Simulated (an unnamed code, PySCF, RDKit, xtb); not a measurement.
# AlGe2H5: a search for the lowest isomer, part 2 of 2

Given the formula AlGe2H5 and nothing else, which arrangement of the atoms is the most stable in the gas at 298.15 K, and what are its properties?

xtb, the unnamed code and PySCF; isolated molecules.

### Step 12. Free energies and the winner

Energies in kcal/mol from c006a; G adds the thermal terms to the CCSD(T)/def2-TZVP energy.

```csv
label,SMILES,spin,"r2SCAN-D4/def2-SVP, relaxed",HF/def2-TZVP,MP2/def2-TZVP,CCSD(T)/def2-TZVP,G,share at equilibrium,T1
c006a,[H]1[Ge]2[H][AlH]13[H][Ge]2[H]3 ‡,singlet,0.0,0.0,0.0,0.0,0.0,98.2 %,0.015
c004a,[H]1[AlH]2[GeH3][Ge]12 ‡,singlet,6.6,0.8,3.4,4.0,2.5,1.5 %,0.014
c769ar,[AlH2][GeH]=[GeH2],singlet,11.7,-0.4,5.5,6.1,3.3,0.4 %,0.014
```

‡ marks the bonded skeleton alone, with all bonds drawn single: no Lewis structure was assigned that passes a check against the bond lengths.

Lowest found: c006a, `[H]1[Ge]2[H][AlH]13[H][Ge]2[H]3` ‡, a singlet of point group C2v. Bond lengths: Al1–H4 1.576 Å, Ge2–H5 1.683 Å, Ge2–H6 1.683 Å, Ge3–H7 1.683 Å, Ge3–H8 1.683 Å. Angles: H5–Ge2–H6 80.0°, H7–Ge3–H8 80.0°. A long bond or contact: Ge2–Ge3 2.800 Å.

```xyz
8

Al   -0.5845   -0.9381   -1.6465
Ge   -0.9774   -1.9807    0.5534
Ge   -1.8451    0.5816   -0.1693
H     0.0574   -1.1233   -3.0739
H     0.4719   -1.6989   -0.2546
H    -1.3874   -2.5338   -0.9823
H    -0.3851    0.8318   -0.9683
H    -2.2444   -0.0031   -1.6961
```

‡ marks the bonded skeleton alone, with all bonds drawn single: no Lewis structure was assigned that passes a check against the bond lengths.

### Step 13. Density, orbitals and dipole (PBE0/def2-TZVPD)

Input file input.yaml:

```yaml
crystal:
  periodic: [false, false, false]
  atoms:
    - {symbol: Al, position_ang: [-0.584473, -0.938109, -1.646476]}
    - {symbol: Ge, position_ang: [-0.977372, -1.980729, 0.553392]}
    - {symbol: Ge, position_ang: [-1.845097, 0.581615, -0.169287]}
    - {symbol: H, position_ang: [0.057352, -1.123328, -3.073890]}
    - {symbol: H, position_ang: [0.471873, -1.698939, -0.254641]}
    - {symbol: H, position_ang: [-1.387443, -2.533825, -0.982350]}
    - {symbol: H, position_ang: [-0.385088, 0.831755, -0.968295]}
    - {symbol: H, position_ang: [-2.244385, -0.003117, -1.696140]}
basis:
  gaussian: {orbitals: def2-TZVPD}
hamiltonian: {xc: {name: PBE0}}
output: {forces: true, orbitals: {seedname: orbitals}}
```

On the command line:

```console
dft run input.yaml --threads 2 --pin off --max-ram 4350MiB --events-out events.jsonl --progress --plain --runs-dir runs
```

What it wrote, cut to the lines that bear on the results:

```text
Warning: RAYON_NUM_THREADS=2 ignored (pool sized by the plan → 2); use --threads N
Functional definition: PBE0
  name "PBE0"
[...]
1401 factors; their error is unknown
[...]
mean field -119697.18686163 eV, -4398.7904834977 hartree, gradient 6.9e-5 eV, S^2 0.000000; 0 other end points of the search recorded, 0 dependent functions left out
[...]
reference -119697.18690567 eV, -4398.7904851161 hartree; 41, 41 occupied and 155, 155 virtual orbitals, 1401 factors
[...]
Atom 3 at     0.057352    -1.123328    -3.073890 Å, force    -0.017356     0.005023     0.038700 eV/Å
Atom 4 at     0.471873    -1.698939    -0.254641 Å, force     0.019143     0.007553    -0.013072 eV/Å
Atom 5 at    -1.387443    -2.533825    -0.982350 Å, force    -0.006548    -0.003971    -0.023206 eV/Å
Atom 6 at    -0.385088     0.831755    -0.968295 Å, force     0.021785    -0.000467    -0.010911 eV/Å
Atom 7 at    -2.244385    -0.003117    -1.696140 Å, force    -0.003814    -0.011949    -0.020857 eV/Å
Dipole moment:     0.018948    -0.005467    -0.042118 e Å
```

Wall time 4.5 s (2 threads of Intel Xeon 6975P-C (Granite Rapids), shared host); peak memory 0.67 GiB.

### Step 14. Frequencies after a tight-binding relaxation (GFN2-xTB)

Input file start.xyz:

```xyz
8
c006a
Al    -0.584473    -0.938109    -1.646476
Ge    -0.977372    -1.980729     0.553392
Ge    -1.845097     0.581615    -0.169287
H      0.057352    -1.123328    -3.073890
H      0.471873    -1.698939    -0.254641
H     -1.387443    -2.533825    -0.982350
H     -0.385088     0.831755    -0.968295
H     -2.244385    -0.003117    -1.696140
```

On the command line:

```console
xtb start.xyz --gfn 2 --ohess tight
```

What it wrote, cut to the lines that bear on the results:

```text
[...]
         ::                     SUMMARY                     ::
         :::::::::::::::::::::::::::::::::::::::::::::::::::::
         :: total energy              -7.484083050239 Eh    ::
         :: gradient norm              0.000053647758 Eh/a0 ::
         :: HOMO-LUMO gap              2.353281293471 eV    ::
         ::.................................................::
         :: SCC energy                -7.503092245691 Eh    ::
         :: -> isotropic ES            0.008575767188 Eh    ::
         :: -> anisotropic ES         -0.001603829749 Eh    ::
         :: -> anisotropic XC         -0.000315535961 Eh    ::
         :: -> dispersion             -0.006943837449 Eh    ::
         :: repulsion energy           0.019009195451 Eh    ::
         :: add. restraining           0.000000000000 Eh    ::
         :: total charge              -0.000000000000 e     ::
         :::::::::::::::::::::::::::::::::::::::::::::::::::::
[...]
          | TOTAL ENERGY               -7.484083050236 Eh   |
          | TOTAL ENTHALPY             -7.446995476222 Eh   |
          | TOTAL FREE ENERGY          -7.485013829464 Eh   |
          | GRADIENT NORM               0.000053590772 Eh/α |
[...]
```

### Step 15. Electronic excitations (TD-B3LYP/def2-SVPD)

An in-house driver calls PySCF's response routines at TD-B3LYP/def2-SVPD; it has no typed input.

What it wrote:

```text
coarse grid: 33544 points
cycle   1  E = -4398.9168944662  dE = -1.212e+00  |g| = 4.656e-01  |ddm| = 3.130e+00
cycle   2  E = -4398.9162614031  dE =  6.331e-04  |g| = 4.839e-01  |ddm| = 1.187e+00
cycle   3  E = -4398.9377608759  dE = -2.150e-02  |g| = 3.407e-02  |ddm| = 6.659e-01
cycle   4  E = -4398.9380816985  dE = -3.208e-04  |g| = 1.486e-02  |ddm| = 1.138e-01
cycle   5  E = -4398.9381854980  dE = -1.038e-04  |g| = 2.975e-03  |ddm| = 3.417e-02
cycle   6  E = -4398.9381895741  dE = -4.076e-06  |g| = 5.186e-04  |ddm| = 7.917e-03
final grid: 64832 points
cycle   7  E = -4398.9380636381  dE = -6.635e-08  |g| = 5.078e-04  |ddm| = 5.735e-03
cycle   8  E = -4398.9380636307  dE =  7.341e-09  |g| = 5.547e-04  |ddm| = 2.255e-03
cycle   9  E = -4398.9380637401  dE = -1.094e-07  |g| = 4.392e-05  |ddm| = 1.110e-03
cycle  10  E = -4398.9380637404  dE = -3.092e-10  |g| = 4.300e-06  |ddm| = 6.080e-05
converged SCF energy = -4398.9380637404

Static polarisability (au): isotropic 106.423, principal 77.552 109.754 131.962

Singlet excitations
state   eV       nm        f      main configurations
  1   3.5319    351.0   0.00230   H->L 1.00
  2   4.4241    280.2   0.00409   H->L+1 0.99
  3   4.7537    260.8   0.00000   H-1->L 0.99
  4   5.1669    240.0   0.39801   H->L+2 0.70, H->L+3 0.20
  5   5.4295    228.4   0.00039   H-1->L+1 0.94
  6   5.5782    222.3   0.06506   H->L+3 0.67, H-3->L 0.16, H->L+2 0.10
  7   5.5956    221.6   0.00782   H-2->L 0.98
  8   5.6429    219.7   0.00831   H->L+4 0.93

Triplet excitations (Tamm-Dancoff, eV): 3.2489 3.9560 4.0638
```

The roots found:

```csv
excited state,energy (eV),strength
1,3.532,0.0023
2,4.424,0.0041
3,4.754,0.0000
4,5.167,0.3980
5,5.429,0.0004
6,5.578,0.0651
7,5.596,0.0078
8,5.643,0.0083
```

### Step 16. NMR shieldings (GIAO PBE0/pcSseg-1)

An in-house driver calls PySCF's response routines at GIAO PBE0/pcSseg-1; it has no typed input.

What it wrote:

```text
coarse grid: 33544 points
cycle   1  E = -4398.2698618443  dE = -1.350e+00  |g| = 1.092e+00  |ddm| = 3.039e+00
cycle   2  E = -4398.2611626745  dE =  8.699e-03  |g| = 9.846e-01  |ddm| = 1.189e+00
cycle   3  E = -4398.3256009601  dE = -6.444e-02  |g| = 1.100e-01  |ddm| = 7.880e-01
cycle   4  E = -4398.3268711767  dE = -1.270e-03  |g| = 3.428e-02  |ddm| = 2.137e-01
cycle   5  E = -4398.3273670889  dE = -4.959e-04  |g| = 3.659e-03  |ddm| = 7.391e-02
cycle   6  E = -4398.3273725195  dE = -5.431e-06  |g| = 7.321e-04  |ddm| = 8.306e-03
final grid: 64832 points
cycle   7  E = -4398.3272739105  dE = -7.980e-08  |g| = 6.700e-04  |ddm| = 2.992e-03
cycle   8  E = -4398.3272738916  dE =  1.888e-08  |g| = 7.147e-04  |ddm| = 2.415e-03
cycle   9  E = -4398.3272740891  dE = -1.975e-07  |g| = 7.810e-05  |ddm| = 1.245e-03
cycle  10  E = -4398.3272740916  dE = -2.500e-09  |g| = 2.277e-05  |ddm| = 2.036e-04
cycle  11  E = -4398.3272740916  dE = -6.276e-11  |g| = 2.814e-06  |ddm| = 2.697e-05
converged SCF energy = -4398.3272740916

GIAO shielding tensors (ppm)
atom      isotropic    diamagn.    paramagn.     s11        s22        s33       span
  0 Al     356.570     795.584    -439.014    275.754    313.875    480.082    204.328
  1 Ge    2132.145    2755.455    -623.310   1925.457   2027.014   2443.963    518.506
  2 Ge    2132.141    2755.327    -623.186   1925.494   2026.982   2443.948    518.455
  3 H       25.651      27.332      -1.681     22.183     22.743     32.026      9.843
  4 H       30.968      28.812       2.156     24.762     27.544     40.599     15.837
  5 H       30.968      27.002       3.966     24.761     27.544     40.599     15.837
  6 H       30.968      29.244       1.724     24.762     27.544     40.599     15.837
  7 H       30.968      27.434       3.534     24.762     27.544     40.598     15.837
```

Isotropic shieldings (absolute, not shifts):

```csv
atoms,shielding (ppm)
Al1,356.6
Ge2,2132.1
Ge3,2132.1
H4,25.65
H5,30.97
H6,30.97
H7,30.97
H8,30.97
```

### Step 17. The cation at the same geometry (PBE0/def2-TZVPD)

Input file input.yaml:

```yaml
crystal:
  periodic: [false, false, false]
  atoms:
    - symbol: Al
      position_ang: [-0.584473, -0.938109, -1.646476]
    - symbol: Ge
      position_ang: [-0.977372, -1.980729, 0.553392]
    - symbol: Ge
      position_ang: [-1.845097, 0.581615, -0.169287]
    - symbol: H
      position_ang: [0.057352, -1.123328, -3.073890]
    - symbol: H
      position_ang: [0.471873, -1.698939, -0.254641]
    - symbol: H
      position_ang: [-1.387443, -2.533825, -0.982350]
    - symbol: H
      position_ang: [-0.385088, 0.831755, -0.968295]
    - symbol: H
      position_ang: [-2.244385, -0.003117, -1.696140]
basis:
  gaussian: {orbitals: def2-TZVPD}
magnetization: {spin_polarized: true, initial_magnetization: 1}
total_charge: 1
hamiltonian: {xc: pbe0}
```

On the command line:

```console
dft run input.yaml --threads 2 --pin off --max-ram 4350MiB --events-out events.jsonl --progress --plain --runs-dir runs
```

What it wrote, cut to the lines that bear on the results:

```text
Warning: RAYON_NUM_THREADS=2 ignored (pool sized by the plan → 2); use --threads N
[... 2 set-up lines as earlier in the session ...]
[...]
1401 factors; their error is unknown
[...]
mean field -119688.74547180 eV, -4398.4802681432 hartree, gradient 2.7e-5 eV, S^2 0.762261; 2 other end points of the search recorded, 0 dependent functions left out
reference -119688.74550887 eV, -4398.4802695053 hartree; 41, 40 occupied and 155, 156 virtual orbitals, 1401 factors
Total energy: -119688.74550887 eV, -4398.4802695053 hartree
```

Wall time 9 s (2 threads of Intel Xeon 6975P-C (Granite Rapids), shared host); peak memory 0.88 GiB.

Difference from the parent: 8.44 eV.

### Step 18. The anion at the same geometry (PBE0/def2-TZVPD)

Input file input.yaml:

```yaml
crystal:
  periodic: [false, false, false]
  atoms:
    - {symbol: Al, position_ang: [-0.584473, -0.938109, -1.646476]}
    - {symbol: Ge, position_ang: [-0.977372, -1.980729, 0.553392]}
    - {symbol: Ge, position_ang: [-1.845097, 0.581615, -0.169287]}
    - {symbol: H, position_ang: [0.057352, -1.123328, -3.073890]}
    - {symbol: H, position_ang: [0.471873, -1.698939, -0.254641]}
    - {symbol: H, position_ang: [-1.387443, -2.533825, -0.982350]}
    - {symbol: H, position_ang: [-0.385088, 0.831755, -0.968295]}
    - {symbol: H, position_ang: [-2.244385, -0.003117, -1.696140]}
basis:
  gaussian:
    orbitals: def2-TZVPD
hamiltonian:
  xc: {name: PBE0}
scf:
  lower_state_search: off
total_charge: -1
magnetization:
  spin_polarized: true
  initial_magnetization: 1
```

On the command line:

```console
dft run input.yaml --threads 2 --pin off --max-ram 4350MiB --events-out events.jsonl --progress --plain --runs-dir runs
```

What it wrote, cut to the lines that bear on the results:

```text
Warning: RAYON_NUM_THREADS=2 ignored (pool sized by the plan → 2); use --threads N
[... 2 set-up lines as earlier in the session ...]
[...]
1401 factors; their error is unknown
[...]
mean field -119697.43771825 eV, -4398.7997023085 hartree, gradient 6.5e-6 eV, S^2 0.755544; 0 other end points of the search recorded, 0 dependent functions left out
reference -119697.43775715 eV, -4398.7997037379 hartree; 42, 41 occupied and 154, 155 virtual orbitals, 1401 factors
Total energy: -119697.43775715 eV, -4398.7997037379 hartree
Checks for a lower state left out: stability, starts, cluster_reference, orbital_swaps, neighbouring_geometries, increment
```

Wall time 4.8 s (2 threads of Intel Xeon 6975P-C (Granite Rapids), shared host); peak memory 0.77 GiB.

Parent less the species with the added electron: 0.25 eV.

### Step 19. The triplet at the same geometry (PBE0/def2-TZVPD)

Edit input.yaml of step 18 so:

```diff
@@ -14,9 +14,6 @@
     orbitals: def2-TZVPD
-hamiltonian:
-  xc: {name: PBE0}
-scf:
-  lower_state_search: off
-total_charge: -1
 magnetization:
   spin_polarized: true
-  initial_magnetization: 1
+  initial_magnetization: 2
+hamiltonian:
+  xc: pbe0
```

On the command line:

```console
dft run input.yaml --threads 2 --pin off --max-ram 4350MiB --events-out events.jsonl --progress --plain --runs-dir runs
```

What it wrote, cut to the lines that bear on the results:

```text
Warning: RAYON_NUM_THREADS=2 ignored (pool sized by the plan → 2); use --threads N
[... 2 set-up lines as earlier in the session ...]
[...]
1401 factors; their error is unknown
[...]
mean field -119693.90844502 eV, -4398.6700039093 hartree, gradient 3.2e-5 eV, S^2 2.013891; 6 other end points of the search recorded, 0 dependent functions left out
reference -119693.90849024 eV, -4398.6700055710 hartree; 42, 40 occupied and 154, 156 virtual orbitals, 1401 factors
Total energy: -119693.90849024 eV, -4398.6700055710 hartree
```

Run time: 12 s. Hardware: 2 threads of Intel Xeon 6975P-C (Granite Rapids), shared host; peak memory 0.89 GiB.

It lies 3.28 eV above the singlet.

### Step 20. Results

This closing draws on all 2 parts.

| quantity | value |
| --- | --- |
| lowest structure found | [H]1[Ge]2[H][AlH]13[H][Ge]2[H]3 ‡, singlet, C2v |
| next finalist | [H]1[AlH]2[GeH3][Ge]12 ‡, singlet, 2.5 kcal/mol higher in G |
| share at equilibrium, among the finalists | 98.2 % |
| funnel | 29 starts, 21 minima at GFN2-xTB, 20 screening runs, 2 rescued, 6 relaxed, 3 ranked |
| harmonic wavenumbers, lowest and highest (r2SCAN-D4/def2-SVP) | 157 and 1975 cm⁻¹ |
| rotational constants, same geometry | 0.1493, 0.05673, 0.04208 cm⁻¹ |
| dipole moment (PBE0/def2-TZVPD) | 0.22 D |
| HOMO energy (PBE0/def2-TZVPD) | -6.62 eV |
| LUMO energy (PBE0/def2-TZVPD) | -1.72 eV |
| HOMO–LUMO gap (PBE0/def2-TZVPD) | 4.90 eV |
| lowest excitation (TD-B3LYP/def2-SVPD) | 3.53 eV (f = 0.002) |
| strongest of the states computed, same level | 5.17 eV (f = 0.398) |
| lowest triplet excitation, same level, Tamm-Dancoff | 3.25 eV |
| vertical ionisation energy | 8.44 eV |
| vertical electron affinity | 0.25 eV |
| vertical triplet less singlet | +3.28 eV |

What this shows: The lowest structure found is `[H]1[Ge]2[H][AlH]13[H][Ge]2[H]3` ‡. The margin, 2.5 kcal/mol, is modest. r2SCAN-D4/def2-SVP, relaxed and MP2/def2-TZVP already put its bonding pattern lowest among the structures in one piece; HF/def2-TZVP favours the singlet [AlH2][GeH]=[GeH2]. Lowest found is not proven lowest: the search is finite, and each finalist counts with one conformer. Patterns outside the rules of the enumeration were met only by chance. The lowest isomer need not be the one that is made and kept in a bottle, which depends on barriers.

‡ marks the bonded skeleton alone, with all bonds drawn single: no Lewis structure was assigned that passes a check against the bond lengths.
